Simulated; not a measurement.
# TiCo: magnetic states, part 3 of 4

Aim, for TiCo: relax the cell, then find which magnetic order is lowest, then follow the energy without spin against volume.

DFT PBEsol, scalar-relativistic, plane waves, PAW. The steps go on from the part before.

**5. Magnetic start: large parallel starting moments**

The input, input.yaml:

```yaml
crystal:
  lattice:
    - [1.4820190411, 1.4820190411, 3.4901122715]
    - [1.4820190411, 3.4901122715, 1.4820190411]
    - [3.4901122715, 1.4820190411, 1.4820190411]
  atoms:
    - { symbol: Co, position: [0.0, 0.0, 0.0], spin: 3.5 }
    - { symbol: Ti, position: [0.5, 0.5, 0.5] }
basis:
  ecutwfc: 420
kpoints:
  mp_grid: { grid: [18, 18, 18] }
hamiltonian:
  xc: pbesol
scf:
  occupations: { method: gaussian, width: 0.1 }
  lower_state_search: "off"
output:
  forces: true
  stress: true
  eigenvalues: true
  populations: true
  write_density: true
  write_potential: true
  elf: true
  volumetric_format: npy
magnetization:
  spin_polarized: true
```

Launch:

```sh
$ dft run input.yaml --threads 1 --pin off --max-ram 2560MiB --backend cpu --events-out ev --progress --plain --runs-dir out
```

What it wrote:

```text
Warning: RAYON_NUM_THREADS=1 ignored (pool sized by the plan → 1); use --threads N
basis.fft_grid_basis auto: the FFT boxes are laid along the combinations [[1, -1, 0], [0, 1, 0], [0, -1, 1]] of the cell's own vectors, 2.840, 4.071 and 2.840 Å long. The dense box has 20×30×20 points. Along the cell's own vectors, as sized, it would have 30×30×30, 2.25 times as many. Of the 12 symmetry operations that the crystal satisfies within crystal.symmetry.tolerance (time reversal apart; of a slab, those that keep its plane) the dense box along the cell's own vectors carries 12, and the one as laid loses 8 of those. basis.fft_grid_basis: typed keeps the cell's own vectors: state it where this run's energies or levels are differenced outside the engine with another run's, or held beside a run that keeps those vectors. Those combinations have planes normal to reciprocal vector 3, as the cell's own vectors have. Each planar average written beside output.write_density, output.write_potential has a row for each plane of the box: 20. The volumetric files lie along those combinations, not along the cell's own vectors: a cube or XSF file states them, and fields.json those of NumPy files.
Engine: dft, x86_64-unknown-linux-gnu
Pseudopotentials: kind: paw
Pseudopotential: Co, paw, valence charge 17, recommended cutoff 420 eV (normal), Co.paw
Pseudopotential: Ti, paw, valence charge 12, recommended cutoff 420 eV (normal), Ti.paw
Functional definition: PBEsol
  exchange = pbesol_x
  correlation = pbesol_c
Crystal: 2 atoms, lattice volume = 26.026 Å³
Basis set: ecut = 420 eV, 523 PW (Γ), FFT grids on a1−a2, a2, −a2+a3, exchange–correlation on 40×60×40 points (8 copies of the dense FFT grid, shifted against one another)
Bands: 21, of which v1, the nominal top of the filled ones, is band 15 counted from 1 (14 counted from 0)
Symmetry: 12 space group operations
Space group: R-3m (ITA 166), of the structure as read, at distance tolerance 3.0e-5 Å
Magnetic group: BNS 166.97 (UNI 1327), of the structure as read, at distance tolerance 3.0e-5 Å
k-points: 580 of 5832
Non-local potential: Co, projectors of the file, l = 0: 3, l = 1: 2, l = 2: 3, l = 3: 1
Non-local potential: Ti, projectors of the file, l = 0: 3, l = 1: 2, l = 2: 3, l = 3: 1
PAW form: soft (Blöchl's): semilocal exchange-correlation on the pseudo side does not see the compensation charge
PAW frozen core: Co, regenerated for the run's functional, and the local potential with it (the file was generated under x = pbe(κ = 0.804, μ = 0.2195149727645171), c = pbe(β = 0.06672455060314922))
PAW frozen core: Ti, regenerated for the run's functional, and the local potential with it (the file was generated under x = pbe(κ = 0.804, μ = 0.2195149727645171), c = pbe(β = 0.06672455060314922))
PAW one-centre angular grid: Co, 590 points (default); XC on 64 Gauss nodes
PAW one-centre angular grid: Ti, 590 points (default); XC on 64 Gauss nodes
Initial density: superposition of atomic densities (chi_scale 0.1, normalization cell)
Starting moments: Σ|m| = 3.5 μB on 1 of 2 sites
Initial wavefunctions: pseudopotential atomic-orbital guess
Functional: x = pbesol(κ = 0.804, μ = 0.12345679012345678), c = pbesol(β = 0.046)
SCF iter   1: F=—  HF=-7566.286134 eV  |F-HF|=—  |Δ(HF+E_count)|=         —  Δρ=1.77e-1 (↑1.51e-1 ↓1.77e-1)  dr2=2.04e0  dr2_m=6.07e0  M=1.144 μB ∫|m|=1.687 μB  β_m=0.30  ethr=3.10e-3  ⟨swp⟩=4.1  Hψ=89917  notcnv=0
preconditioner: auto → none  [metal: Δε(μ)=0.002 eV  Ē_g=6.812 eV  σ=0.100 eV  W_gap=0.01  n_scr=8 (ndim 8)  ℏωp=26.2 eV  f_vac=0.000  D(μ)=1.98/eV (n_scr^D=22)  sad-step TF]
SCF iter   2: F=—  HF=-7566.508961 eV  |F-HF|=—  |Δ(HF+E_count)|=   2.23e-1  Δρ=1.35e-1 (↑1.35e-1 ↓9.00e-2)  dr2=5.93e-1  dr2_m=2.90e0  M=1.097 μB ∫|m|=1.812 μB  β_m=0.30  ethr=3.10e-3  ⟨swp⟩=2.0  Hψ=39491  notcnv=0  defer=1305
SCF iter   3: F=—  HF=-7566.732422 eV  |F-HF|=—  |Δ(HF+E_count)|=   2.23e-1  Δρ=1.47e-1 (↑7.46e-2 ↓1.47e-1)  dr2=1.95e0  dr2_m=2.83e0  M=0.826 μB ∫|m|=1.418 μB  β_m=0.30  ethr=2.05e-3  ⟨swp⟩=2.1  Hψ=37191  notcnv=0  defer=1302
SCF iter   4: F=—  HF=-7566.782882 eV  |F-HF|=—  |Δ(HF+E_count)|=   5.05e-2  Δρ=7.56e-2 (↑7.56e-2 ↓6.05e-2)  dr2=7.34e-2  dr2_m=1.09e0  M=0.872 μB ∫|m|=1.577 μB  β_m=0.30  ethr=2.05e-3  ⟨swp⟩=2.0  Hψ=39251  notcnv=0  defer=1355
SCF iter   5: F=—  HF=-7566.876386 eV  |F-HF|=—  |Δ(HF+E_count)|=   9.35e-2  Δρ=7.78e-2 (↑5.06e-2 ↓7.78e-2)  dr2=2.55e-1  dr2_m=9.70e-1  M=0.742 μB ∫|m|=1.376 μB  β_m=0.30  ethr=2.53e-4  ⟨swp⟩=2.1  Hψ=41019  notcnv=0  defer=1362
SCF iter   6: F=—  HF=-7566.921553 eV  |F-HF|=—  |Δ(HF+E_count)|=   4.52e-2  Δρ=4.96e-2 (↑4.64e-2 ↓4.96e-2)  dr2=5.20e-3  dr2_m=5.49e-1  M=0.713 μB ∫|m|=1.351 μB  β_m=0.30  ethr=2.53e-4  ⟨swp⟩=2.1  Hψ=32608  notcnv=0  defer=1365
SCF iter   7: F=—  HF=-7566.957753 eV  |F-HF|=—  |Δ(HF+E_count)|=   3.62e-2  Δρ=4.32e-2 (↑3.77e-2 ↓4.32e-2)  dr2=9.81e-3  dr2_m=3.90e-1  M=0.663 μB ∫|m|=1.275 μB  β_m=0.30  ethr=1.79e-5  ⟨swp⟩=1.6  Hψ=32847  notcnv=0  defer=1359
SCF iter   8: F=—  HF=-7566.981665 eV  |F-HF|=—  |Δ(HF+E_count)|=   2.39e-2  Δρ=3.46e-2 (↑3.32e-2 ↓3.46e-2)  dr2=8.82e-4  dr2_m=2.74e-1  M=0.622 μB ∫|m|=1.214 μB  β_m=0.30  ethr=1.79e-5  ⟨swp⟩=1.5  Hψ=27895  notcnv=0  defer=1353
SCF iter   9: F=—  HF=-7566.999451 eV  |F-HF|=—  |Δ(HF+E_count)|=   1.78e-2  Δρ=3.07e-2 (↑3.07e-2 ↓2.41e-2)  dr2=1.46e-2  dr2_m=1.79e-1  M=0.600 μB ∫|m|=1.173 μB  β_m=0.30  ethr=3.04e-6  ⟨swp⟩=2.1  Hψ=40212  notcnv=0  defer=1350
Mixer restart at iter 9: flushing history
spin-set hold released at iteration 9 (site moments contracting): the magnetisation degrees of freedom join the quasi-Newton model from the next iteration; the mixer history was flushed
SCF iter  10: F=—  HF=-7567.027522 eV  |F-HF|=—  |Δ(HF+E_count)|=   2.81e-2  Δρ=4.95e-2 (↑1.46e-2 ↓4.95e-2)  dr2=3.43e-1  dr2_m=2.35e-1  M=0.505 μB ∫|m|=1.025 μB  β_m=0.65  ethr=3.04e-6  ⟨swp⟩=2.5  Hψ=48737  notcnv=0  defer=1342  recentre
SCF iter  11: F=—  HF=-7567.024548 eV  |F-HF|=—  |Δ(HF+E_count)|=   2.97e-3  Δρ=2.22e-2 (↑2.09e-2 ↓2.22e-2)  dr2=1.51e-3  dr2_m=1.11e-1  M=0.500 μB ∫|m|=1.012 μB  β_m=0.34  ethr=3.04e-6  ⟨swp⟩=2.1  Hψ=52141  notcnv=0  defer=1393
SCF iter  12: F=—  HF=-7567.040511 eV  |F-HF|=—  |Δ(HF+E_count)|=   1.60e-2  Δρ=1.72e-2 (↑1.39e-2 ↓1.72e-2)  dr2=2.31e-3  dr2_m=5.74e-2  M=0.442 μB ∫|m|=0.886 μB  β_m=0.58  ethr=3.04e-6  ⟨swp⟩=2.0  Hψ=43611  notcnv=0  defer=1401
SCF iter  13: F=—  HF=-7567.060261 eV  |F-HF|=—  |Δ(HF+E_count)|=   1.98e-2  Δρ=6.77e-3 (↑6.60e-3 ↓6.77e-3)  dr2=1.38e-3  dr2_m=1.04e-2  M=0.279 μB ∫|m|=0.579 μB  β_m=0.63  ethr=3.04e-6  ⟨swp⟩=2.5  Hψ=46483  notcnv=0  defer=1402
SCF iter  14: F=—  HF=-7567.065950 eV  |F-HF|=—  |Δ(HF+E_count)|=   5.69e-3  Δρ=4.93e-3 (↑4.93e-3 ↓2.92e-3)  dr2=1.91e-3  dr2_m=3.55e-3  M=0.188 μB ∫|m|=0.391 μB  β_m=0.76  ethr=3.04e-6  ⟨swp⟩=2.3  Hψ=45059  notcnv=0  defer=1402
SCF iter  15: F=—  HF=-7567.070675 eV  |F-HF|=—  |Δ(HF+E_count)|=   4.73e-3  Δρ=2.12e-3 (↑2.12e-3 ↓8.50e-4)  dr2=7.32e-4  dr2_m=2.44e-4  M=0.032 μB ∫|m|=0.064 μB  β_m=0.91  ethr=3.04e-6  ⟨swp⟩=2.4  Hψ=45780  notcnv=0  defer=1404
SCF iter  16: F=—  HF=-7567.070106 eV  |F-HF|=—  |Δ(HF+E_count)|=   5.69e-4  Δρ=1.84e-3 (↑1.39e-3 ↓1.84e-3)  dr2=2.55e-4  dr2_m=5.76e-4  M=-0.072 μB ∫|m|=0.149 μB  β_m=0.90  ethr=2.52e-6  ⟨swp⟩=2.2  Hψ=42510  notcnv=0  defer=1400
SCF iter  17: F=—  HF=-7567.070760 eV  |F-HF|=—  |Δ(HF+E_count)|=   6.54e-4  Δρ=1.74e-3 (↑1.74e-3 ↓8.54e-4)  dr2=1.39e-3  dr2_m=5.45e-5  M=-0.021 μB ∫|m|=0.043 μB  β_m=0.70  ethr=8.78e-7  ⟨swp⟩=2.0  Hψ=42257  notcnv=0  defer=1399
SCF iter  18: F=—  HF=-7567.070705 eV  |F-HF|=—  |Δ(HF+E_count)|=   5.46e-5  Δρ=8.89e-4 (↑8.89e-4 ↓3.52e-4)  dr2=2.84e-4  dr2_m=2.54e-5  M=-0.015 μB ∫|m|=0.032 μB  β_m=0.85  ethr=8.78e-7  ⟨swp⟩=1.5  Hψ=25239  notcnv=0  defer=1401
SCF iter  19: F=—  HF=-7567.070709 eV  |F-HF|=—  |Δ(HF+E_count)|=   3.46e-6  Δρ=2.51e-4 (↑2.51e-4 ↓2.16e-4)  dr2=4.84e-5  dr2_m=1.95e-7  M=-0.001 μB ∫|m|=0.003 μB  β_m=0.93  ethr=8.78e-7  ⟨swp⟩=2.0  Hψ=28596  notcnv=0  defer=1401
SCF iter  20: F=—  HF=-7567.070714 eV  |F-HF|=—  |Δ(HF+E_count)|=   5.37e-6  Δρ=3.06e-4 (↑3.06e-4 ↓2.37e-4)  dr2=7.07e-5  dr2_m=3.23e-7  M=0.002 μB ∫|m|=0.003 μB  β_m=0.93  ethr=1.67e-7  ⟨swp⟩=1.5  Hψ=25928  notcnv=0  defer=1403
SCF iter  21: F=—  HF=-7567.070710 eV  |F-HF|=—  |Δ(HF+E_count)|=   4.14e-6  Δρ=5.69e-5 (↑5.69e-5 ↓3.51e-5)  dr2=1.98e-6  dr2_m=3.70e-8  M=-0.001 μB ∫|m|=0.001 μB  β_m=0.95  ethr=1.67e-7  ⟨swp⟩=1.2  Hψ=23179  notcnv=0  defer=1403
iter 22 did not close the SCF: its close was put off for a magnetic moment that had not settled (scf_convergence_deferred on its scf_iter line)
SCF iter  22: F=-7567.070710 eV  HF=-7567.070710 eV  |F-HF|=6.37e-8  |Δ(HF+E_count)|=   1.03e-7  Δρ=9.98e-6 (↑9.98e-6 ↓8.08e-6)  dr2=6.83e-8  dr2_m=8.32e-10  M=-0.000 μB ∫|m|=0.000 μB  β_m=0.97  ethr=3.45e-10  ⟨swp⟩=11.1  Hψ=147890  notcnv=0
iter 23 did not close the SCF: its close was put off for a magnetic moment that had not settled (scf_convergence_deferred on its scf_iter line)
SCF iter  23: F=-7567.070710 eV  HF=-7567.070710 eV  |F-HF|=6.17e-9  |Δ(HF+E_count)|=   2.30e-9  Δρ=2.75e-6 (↑2.14e-6 ↓2.75e-6)  dr2=6.61e-9  dr2_m=6.24e-11  M=-0.000 μB ∫|m|=0.000 μB  β_m=0.88  ethr=2.35e-10  ⟨swp⟩=5.5  Hψ=113781  notcnv=0
SCF iter  24: F=-7567.070710 eV  HF=-7567.070710 eV  |F-HF|=1.33e-9  |Δ(HF+E_count)|=  1.06e-10  Δρ=1.16e-6 (↑1.16e-6 ↓8.32e-7)  dr2=1.45e-9  dr2_m=1.06e-11  M=-0.000 μB ∫|m|=0.000 μB  ethr=2.28e-11  ⟨swp⟩=4.9  Hψ=111210  notcnv=0
WARN: the starting moments were not kept: the SCF closed with an absolute magnetisation of 1.5e-5 μB, where they sum to 3.5 μB in size (1 site). That is at most 0.1 of that sum. Measured as dr2_m measures the in/out step, that magnetisation stands 2.2e-10 eV from none, at or under the dr2_threshold of 1.0e-7 eV: it is no larger than a step whose dr2_m would equal this threshold. The system may hold no moment; this SCF shows only that its start led to no more than that. To try another start: raise the starting moments (crystal.atoms[].spin, magnetization.per_species, magnetization.initial_magnetization, or on a non-collinear deck that types none of these the spinor_matrix: blocks that start its atoms; where the total moment is fixed, keep their sum and leave initial_magnetization as it is; typed ones take the place of any that the run laid by itself, positive ones on a crystal's lanthanoids without a Hubbard term where scf.initial_density.shell_occupations: [] is typed) or, if the notice of its spin-set hold's release reads "site moments contracting" or "site moments show no strong build", lengthen the hold (scf.mixing.spin_hold: { on: { confirm: 4 } }). Each may lead to a state that holds a moment. A second SCF, from the converged charge density, with the starting moments and any scf.initial_density.shell_occupations laid on it anew, would have followed, and was not run: the deck does not ask for one (magnetization.retry_lost_moments is false, the default). To let it run, set magnetization.retry_lost_moments: true and run the deck again, where that key's refused combinations let it; where memory then withholds it, that run's warning says so.
SCF 1 converged in 24 iterations: F = -7567.070710 eV  dr2 = 1.45e-9
SCF converged after 24 iterations
Magnetization: -0.0000 μB (14.5000 up, 14.5000 down)
Absolute magnetization: 0.0000 μB (∫|ρ↑−ρ↓|, with the PAW one-centre terms)
Spin contamination: 0.0000 ħ² per cell (⟨S²⟩ above its minimum at these occupations)
Per-site moments (μB) at R_I (Å): [(-8.778819564965489e-6, 1.0237673569867374), (4.080446679587891e-6, 1.0237673569867374)]
Free energy (F): -7567.070710 eV
Harris-Foulkes:  -7567.070710 eV  (|F-HF|=1.33e-9)
Internal energy: -7567.060406 eV  (E = F + TS)
E sigma→0 (E₀):  -7567.065558 eV
Entropy (-TS):   -0.010304 eV (-5.152 meV/atom)
Fermi energy:    16.717261 eV
--- Per-component energies (eV) ---
  E_band       = -390.874931
  E_kinetic    = 732.523773
  E_local      = -3893.494353  (includes V_loc(G=0)·N_el)
  E_nonlocal   = 465.635895
  E_hartree    = 1647.159145
  E_xc         = -255.914388
  E_vxc        = -327.978274  (∫ρ·V_xc dr)
  E_paw        = -2507.098174  (= ΣΔE_a)
  E_vpaw       = -661.879955  (= ΣTr[D̂ρ^β])
  E_aug_tail   = 0.000175  (compensation charges beyond the density's cutoff)
  E_ewald      = -3756.200283
  E_core_change = 0.327804  (= ΣΔE_core)
  E_smearing   = -0.010304  (= −TS)
  E_closure    = 0.000000  (closes the sum)
  Σ components = -7567.070710   (vs F -7567.070710, Δ=0.00e0)
--- Forces (eV/Å), atoms counted from 1 ---
  atom   1  Co    -0.00000000     0.00000000     0.00000000
  atom   2  Ti    -0.00000000    -0.00000000    -0.00000000
  max |Σ_I F_I| component: 3.37e-29 eV/Å
--- Stress (GPa, compression-positive) ---
       -0.000508      -0.001126      -0.001126
       -0.001126      -0.000508      -0.001126
       -0.001126      -0.001126      -0.000508
  P = ⅓ Tr σ = -0.0005 GPa (-0.005 kbar)
--- Band table (eV; the first three rows and the last of 1160) ---
  k-point 0 ↑: bands = ["-77.8055", "-41.4445", "-41.1141", "-41.1141", "-39.7744", "-16.2013", "-15.7771", "-15.7771", "9.1703", "12.8686", "14.7723", "14.7723", "15.0502", "15.0502", "17.3591", "18.4420", "18.4420", "19.8524", "20.1135", "20.1135", "28.1536"]
  k-point 1 ↑: bands = ["-77.8053", "-41.4443", "-41.1163", "-41.1146", "-39.7705", "-16.1990", "-15.7980", "-15.7818", "9.2648", "12.9253", "14.7597", "14.7957", "15.0041", "15.0824", "17.3709", "18.3687", "18.4831", "19.1881", "20.0676", "20.8591", "28.1609"]
  k-point 2 ↑: bands = ["-77.8048", "-41.4438", "-41.1227", "-41.1159", "-39.7593", "-16.1922", "-15.8581", "-15.7955", "9.5435", "13.0892", "14.7233", "14.8624", "14.8772", "15.1767", "17.3829", "18.1604", "18.5374", "18.6059", "19.9345", "21.7676", "28.1924"]
  k-point 579 ↓: bands = ["-77.8054", "-41.4725", "-41.1141", "-41.1141", "-39.7403", "-16.2506", "-15.7809", "-15.7809", "11.5322", "12.2772", "15.1368", "15.3156", "15.3156", "15.7322", "15.7322", "17.5313", "17.5313", "17.6946", "19.1569", "19.1569", "33.0285"]
--- Löwdin populations: 2 sites ---
  site symbol       q [e]    m [muB]
     0     Co     16.8362    -0.0000
     1     Ti     11.8409     0.0000
  spilling = 0.011133 (of n_electrons = 29.000000)
```

Run time: 3 min. Hardware: 1 thread of AMD EPYC (Zen 3), shared host; peak memory 0.72 GiB.

By site:

```
atom  Löwdin electrons
 Co1             16.84
 Ti2             11.84
```

The Löwdin counts miss 0.32 of the 29 electrons, which the atomic orbitals do not span, so they are no charges.

The maps below are laid out on this run's own conventional cell (a, b, c = 2.840, 2.840, 11.179 Å).

Density in a lattice plane of the grid's cell (edges 2.84 and 11.18 Å, at 0.000 of the third edge), which holds Co and Ti.

Values in e/Å³, 12 rows by 6 columns:
```
 0.66  0.46  0.28  0.22  0.28  0.46
 0.22  0.24  0.47  0.91  0.46  0.24
 0.17  0.19  0.28  0.35  0.28  0.19
 0.20  0.24  0.49  0.88  0.49  0.24
 0.55  0.36  0.28  0.28  0.28  0.36
10.29  5.88  0.57  0.22  0.57  5.88
 0.55  0.36  0.28  0.28  0.28  0.36
 0.20  0.24  0.49  0.88  0.49  0.24
 0.17  0.19  0.28  0.35  0.28  0.19
 0.22  0.24  0.46  0.91  0.47  0.24
 0.66  0.46  0.28  0.22  0.28  0.46
56.97  9.86  0.57  0.24  0.57  9.86
```
Columns run along the first of these edges and rows up along the second, over one cell in 6 and 12 even steps from the bottom left corner. Atoms in the plane (fractional): Co at (0.00, 0.00), Ti at (0.00, 0.50).

ELF in the same plane.

Ten even steps from ' ' (0.02) to '@' (0.98):
```
==::::--::::
----..  ..--
++::..::..::
--....::....
----::::::--
--::......::
--::......::
....::::::..
**==..--..==
  ++..::..++
**==..--..==
....::::::..
--::......::
--::......::
----::::::--
--....::....
++::..::..::
----..  ..--
==::::--::::
@@**..--..**
```
Columns run along the first of these edges and rows up along the second, over one cell in 6 and 20 even steps from the bottom left corner. Atoms in the plane (fractional): Co at (0.00, 0.00), Ti at (0.00, 0.50).

Both are smooth fields of the valence electrons: close to the nuclei they are not physical.

The highest ELF values outside the cores: 0.61 between the atoms, 1.5 Å from Co.

This run gives -3783.5328 eV/atom at zero smearing, pressure 0.00 GPa and no gap on the mesh. The moments have vanished. The log warns that the starting moments were lost.

**6. Magnetic start: antiferromagnetic, doubled cell, propagation vector (0, 0, 1/2)**

The input, input.yaml:

```yaml
crystal:
  lattice:
    - [1.4820190411, 1.4820190411, 3.4901122715]
    - [1.4820190411, 3.4901122715, 1.4820190411]
    - [6.9802245429, 2.9640380823, 2.9640380823]
  atoms:
    - { symbol: Co, position: [0.0, 1.0, 0.0], spin: 2.0 }
    - { symbol: Ti, position: [0.5, 0.5, 0.25] }
    - { symbol: Co, position: [0.0, 1.0, 0.5], spin: -2.0 }
    - { symbol: Ti, position: [0.5, 0.5, 0.75] }
basis:
  ecutwfc: 420
kpoints:
  mp_grid: { grid: [18, 18, 9] }
hamiltonian:
  xc: pbesol
scf:
  occupations: { method: gaussian, width: 0.1 }
  lower_state_search: "off"
output:
  forces: true
  stress: true
  eigenvalues: true
  populations: true
magnetization:
  spin_polarized: true
```

Launch:

```sh
$ dft run input.yaml --threads 1 --pin off --max-ram 2560MiB --backend cpu --events-out ev --progress --plain --runs-dir out
```

What it wrote (excerpt; [...] marks lines left out):

```text
Warning: RAYON_NUM_THREADS=1 ignored (pool sized by the plan → 1); use --threads N
[...]
[... 4 set-up lines as earlier in the session ...]
[...]
Crystal: 4 atoms, lattice volume = 52.052 Å³
Basis set: ecut = 420 eV, 1039 PW (Γ), FFT grids on a1−a2, a2, −a1−a2+a3, exchange–correlation on 40×60×72 points (8 copies of the dense FFT grid, shifted against one another)
[...]
WARN: the starting moments were not kept: the SCF closed with an absolute magnetisation of 6.9e-6 μB, where they sum to 4 μB in size (2 sites). That is at most 0.1 of that sum. Measured as dr2_m measures the in/out step, that magnetisation stands 4.0e-11 eV from none, at or under the [...]
  atom   3  Co    -0.00000000     0.00000000     0.00000000
  atom   4  Ti     0.00000000    -0.00000000    -0.00000000
[...]
--- Stress (GPa, compression-positive) ---
       -0.000636      -0.001085      -0.001085
       -0.001085      -0.000633      -0.001083
       -0.001085      -0.001083      -0.000633
  P = ⅓ Tr σ = -0.0006 GPa (-0.006 kbar)
--- Band table (eV; the first three rows and the last of 1550) ---
[...]
--- Löwdin populations: 4 sites ---
  site symbol       q [e]    m [muB]
     0     Co     16.8362    -0.0000
     1     Ti     11.8410     0.0000
     2     Co     16.8362     0.0000
     3     Ti     11.8410     0.0000
  spilling = 0.011133 (of n_electrons = 58.000000)
```

It took 6.1 min on 1 thread of AMD EPYC (Zen 3), shared host; peak memory 1.8 GiB.

Read-out: -3783.5328 eV/atom at zero smearing, pressure 0.00 GPa and no gap on the mesh. The moments have vanished. The log warns that the starting moments were lost.

**7. Which state is lowest**

All runs keep the base geometry. A propagation vector, in units of the reciprocal vectors, doubles the cell. Energies are extrapolated to zero smearing. Site moments are spin moments in atom-centred spheres that scale with the neighbour distance.

```csv
start,ends,energy above the lowest (meV/atom),site moments (μB),gap on the mesh (eV),pressure (GPa),CPU time
no spin,non-magnetic (imposed),0.00,none,metal,0.0,2.6 min
large parallel starting moments,non-magnetic,0.00,none over 0.05,metal,0.0,3 min
"antiferromagnetic, doubled cell, propagation vector (0, 0, 1/2)",non-magnetic,0.00,none over 0.05,metal,0.0,6.1 min
```

[end of part 3 of 4]
